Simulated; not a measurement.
# A Se vacancy in antifluorite Li2Se, 95 atoms, charge 0, part 2 of 2

PAW. The steps go on from the part before.

### Step 5. HSE06 single point

Contents of in.yaml:

```yaml
crystal:
  lattice:
    - [11.894604, 0.000000, 0.000000]
    - [0.000000, 11.894604, 0.000000]
    - [0.000000, 0.000000, 11.894604]
  atoms:
    - { symbol: Li, position: [0.374605, 0.124955, 0.125238] }
    - { symbol: Li, position: [0.369475, 0.119057, 0.622818] }
    - { symbol: Li, position: [0.376433, 0.624617, 0.123645] }
    - { symbol: Li, position: [0.420435, 0.606933, 0.631445] }
    - { symbol: Li, position: [0.873570, 0.126908, 0.120738] }
    - { symbol: Li, position: [0.876502, 0.127308, 0.623412] }
    - { symbol: Li, position: [0.874887, 0.624709, 0.126655] }
    - { symbol: Li, position: [0.884561, 0.632171, 0.617026] }
    - { symbol: Li, position: [0.124307, 0.374210, 0.124092] }
    - { symbol: Li, position: [0.117114, 0.376981, 0.624878] }
    - { symbol: Li, position: [0.125109, 0.876000, 0.124893] }
    - { symbol: Li, position: [0.127244, 0.872589, 0.623338] }
    - { symbol: Li, position: [0.625092, 0.376980, 0.116899] }
    - { symbol: Li, position: [0.579184, 0.316892, 0.578970] }
    - { symbol: Li, position: [0.623554, 0.872589, 0.127029] }
    - { symbol: Li, position: [0.622645, 0.886858, 0.622431] }
    - { symbol: Li, position: [0.125453, 0.124955, 0.374391] }
    - { symbol: Li, position: [0.120952, 0.126909, 0.873354] }
    - { symbol: Li, position: [0.123860, 0.624618, 0.376218] }
    - { symbol: Li, position: [0.126871, 0.624708, 0.874671] }
    - { symbol: Li, position: [0.623034, 0.119057, 0.369261] }
    - { symbol: Li, position: [0.623627, 0.127306, 0.876287] }
    - { symbol: Li, position: [0.631653, 0.606938, 0.420219] }
    - { symbol: Li, position: [0.617241, 0.632169, 0.884343] }
    - { symbol: Li, position: [0.124861, 0.124093, 0.124646] }
    - { symbol: Li, position: [0.122722, 0.127506, 0.626215] }
    - { symbol: Li, position: [0.125659, 0.625885, 0.125444] }
    - { symbol: Li, position: [0.132857, 0.623117, 0.624669] }
    - { symbol: Li, position: [0.626430, 0.127504, 0.122508] }
    - { symbol: Li, position: [0.627329, 0.113238, 0.627112] }
    - { symbol: Li, position: [0.624885, 0.623116, 0.132639] }
    - { symbol: Li, position: [0.670793, 0.683208, 0.670578] }
    - { symbol: Li, position: [0.373541, 0.372815, 0.373324] }
    - { symbol: Li, position: [0.374705, 0.371862, 0.875464] }
    - { symbol: Li, position: [0.375307, 0.872194, 0.375091] }
    - { symbol: Li, position: [0.373454, 0.879722, 0.879035] }
    - { symbol: Li, position: [0.875680, 0.371863, 0.374492] }
    - { symbol: Li, position: [0.880227, 0.375063, 0.880013] }
    - { symbol: Li, position: [0.879250, 0.879723, 0.373239] }
    - { symbol: Li, position: [0.875777, 0.874101, 0.875562] }
    - { symbol: Li, position: [0.375095, 0.375386, 0.122883] }
    - { symbol: Li, position: [0.365411, 0.367919, 0.632520] }
    - { symbol: Li, position: [0.376406, 0.873187, 0.128801] }
    - { symbol: Li, position: [0.373476, 0.872788, 0.626137] }
    - { symbol: Li, position: [0.873550, 0.375478, 0.125895] }
    - { symbol: Li, position: [0.829549, 0.393151, 0.618087] }
    - { symbol: Li, position: [0.875371, 0.875136, 0.124300] }
    - { symbol: Li, position: [0.880503, 0.881037, 0.626730] }
    - { symbol: Li, position: [0.374199, 0.125992, 0.373984] }
    - { symbol: Li, position: [0.370727, 0.120371, 0.876309] }
    - { symbol: Li, position: [0.369753, 0.625038, 0.369536] }
    - { symbol: Li, position: [0.374298, 0.628233, 0.875056] }
    - { symbol: Li, position: [0.876523, 0.120372, 0.370513] }
    - { symbol: Li, position: [0.874670, 0.127902, 0.874455] }
    - { symbol: Li, position: [0.875272, 0.628234, 0.374084] }
    - { symbol: Li, position: [0.876439, 0.627271, 0.876224] }
    - { symbol: Li, position: [0.123098, 0.375386, 0.374881] }
    - { symbol: Li, position: [0.126109, 0.375478, 0.873334] }
    - { symbol: Li, position: [0.129015, 0.873187, 0.376191] }
    - { symbol: Li, position: [0.124515, 0.875136, 0.875156] }
    - { symbol: Li, position: [0.632738, 0.367919, 0.365197] }
    - { symbol: Li, position: [0.618305, 0.393151, 0.829337] }
    - { symbol: Li, position: [0.626353, 0.872789, 0.373261] }
    - { symbol: Li, position: [0.626945, 0.881036, 0.880287] }
    - { symbol: Se, position: [0.999421, 0.000195, 0.999205] }
    - { symbol: Se, position: [0.003999, 0.000781, 0.499646] }
    - { symbol: Se, position: [0.000421, 0.501500, 0.000206] }
    - { symbol: Se, position: [0.995613, 0.499683, 0.500247] }
    - { symbol: Se, position: [0.499861, 0.000780, 0.003783] }
    - { symbol: Se, position: [0.497647, 0.999805, 0.497432] }
    - { symbol: Se, position: [0.500463, 0.499682, 0.995397] }
    - { symbol: Se, position: [0.248625, 0.249338, 0.999796] }
    - { symbol: Se, position: [0.248227, 0.251148, 0.499626] }
    - { symbol: Se, position: [0.249962, 0.750756, 0.001131] }
    - { symbol: Se, position: [0.255475, 0.744821, 0.501193] }
    - { symbol: Se, position: [0.748573, 0.255285, 0.994279] }
    - { symbol: Se, position: [0.749066, 0.236459, 0.492330] }
    - { symbol: Se, position: [0.750138, 0.748938, 0.001523] }
    - { symbol: Se, position: [0.757434, 0.763637, 0.500697] }
    - { symbol: Se, position: [0.250549, 0.999898, 0.250336] }
    - { symbol: Se, position: [0.245972, 0.999312, 0.749904] }
    - { symbol: Se, position: [0.249549, 0.498594, 0.249334] }
    - { symbol: Se, position: [0.254357, 0.500414, 0.749306] }
    - { symbol: Se, position: [0.750120, 0.999313, 0.245759] }
    - { symbol: Se, position: [0.752331, 0.000286, 0.752115] }
    - { symbol: Se, position: [0.749523, 0.500414, 0.254143] }
    - { symbol: Se, position: [0.624987, 0.500043, 0.624772] }
    - { symbol: Se, position: [0.000011, 0.249339, 0.248410] }
    - { symbol: Se, position: [0.994492, 0.255284, 0.748363] }
    - { symbol: Se, position: [0.001346, 0.750756, 0.249745] }
    - { symbol: Se, position: [0.001739, 0.748939, 0.749926] }
    - { symbol: Se, position: [0.499843, 0.251149, 0.248010] }
    - { symbol: Se, position: [0.492546, 0.236460, 0.748852] }
    - { symbol: Se, position: [0.501412, 0.744817, 0.255256] }
    - { symbol: Se, position: [0.500913, 0.763636, 0.757220] }
  symmetry: { detect: false }
kpoints:
  mp_grid: { grid: [1, 1, 1], shift: [0.25, 0.25, 0.25] }
hamiltonian:
  xc: hse06
scf:
  occupations: { method: fermi_dirac, width: 0.01 }
output:
  forces: true
  eigenvalues: true
  populations: true
  eigenstates: { kpoints: [[0.25, 0.25, 0.25]], e_range: [-6.0, 6.0], localisation: true }
```

Started as:

```bash
dft run in.yaml --threads 8 --pin off --max-ram 118750MiB --runs-dir r --events-out ev --progress --plain --backend cuda --devices 0, --max-vram 170GiB
```

Only the run's report was kept, not its log:

| item | value |
| --- | --- |
| plane waves | 32987 |
| k points | 1 |
| bands | 439 |
| electrons | 688 |
| SCF iterations | 25 |
| outer exchange loops | 3 |
| free energy (eV) | -182813.7645 |
| E at zero smearing (eV) | -182813.7645 |
| Fermi energy (eV) | 6.004 |
| largest force (eV/Å) | 0.039 on atom 32 |

It took 42 s on 1 × NVIDIA GB200 with 8 threads of Arm Neoverse-V2, shared host; peak host memory 5.3 GiB.

At the single k point (¼, ¼, ¼) the filled levels end at 5.561 eV and the empty ones begin at 6.447 eV, a spacing of 0.89 eV.

The states next to the gap (eigenstates.tsv), from the top filled level:

| level (eV) | spin | filling | atoms sharing it | main element | its share | largest atom |
| --- | --- | --- | --- | --- | --- | --- |
| 0.00 | both | 2.00 | 21.2 | Li | 0.84 | – |
| 0.89 | both | 0.00 | 19.6 | Li | 0.77 | Se87 (0.11) |
| 1.46 | both | 0.00 | 53.0 | Li | 0.79 | – |

### Step 6. What came out

This closing draws on all 2 parts.

| level | time | top filled to lowest empty (eV) |
| --- | --- | --- |
| PBEsol, relaxation | 4 s (GPU) | 1.59 |
| HSE06 | 36 s (GPU) | 2.19 |
| HSE06, at the band's top | 42 s (GPU) | 0.89 |

```
                   quantity                             value
                 relaxation  3 recorded steps, 0.24 eV gained
              largest shift    0.08 Å (Li11 and others alike)
barrier forwards, backwards                     2.84, 2.84 eV
                       jump                      Se by 4.17 Å
            band iterations                                14
    top less start by HSE06                           3.23 eV
```

**Reading.** The relaxation lowers the energy by 0.24 eV; the largest shift is 0.08 Å (Li11 and others alike). The PBEsol barrier is 2.84 eV forwards and 2.84 eV back, about 110 times kT at 300 K. The cell's size and k points aren't converged for it. The top is a first-order saddle. On the same two geometries HSE06 gives 3.23 eV. At the same k points, PBEsol gives a spacing 0.60 eV smaller than the 2.19 eV of HSE06. In a defect cell this spacing can involve defect levels, so it need not be the gap. Spin–orbit coupling is left out, which matters for the band edges of the heavier elements here.
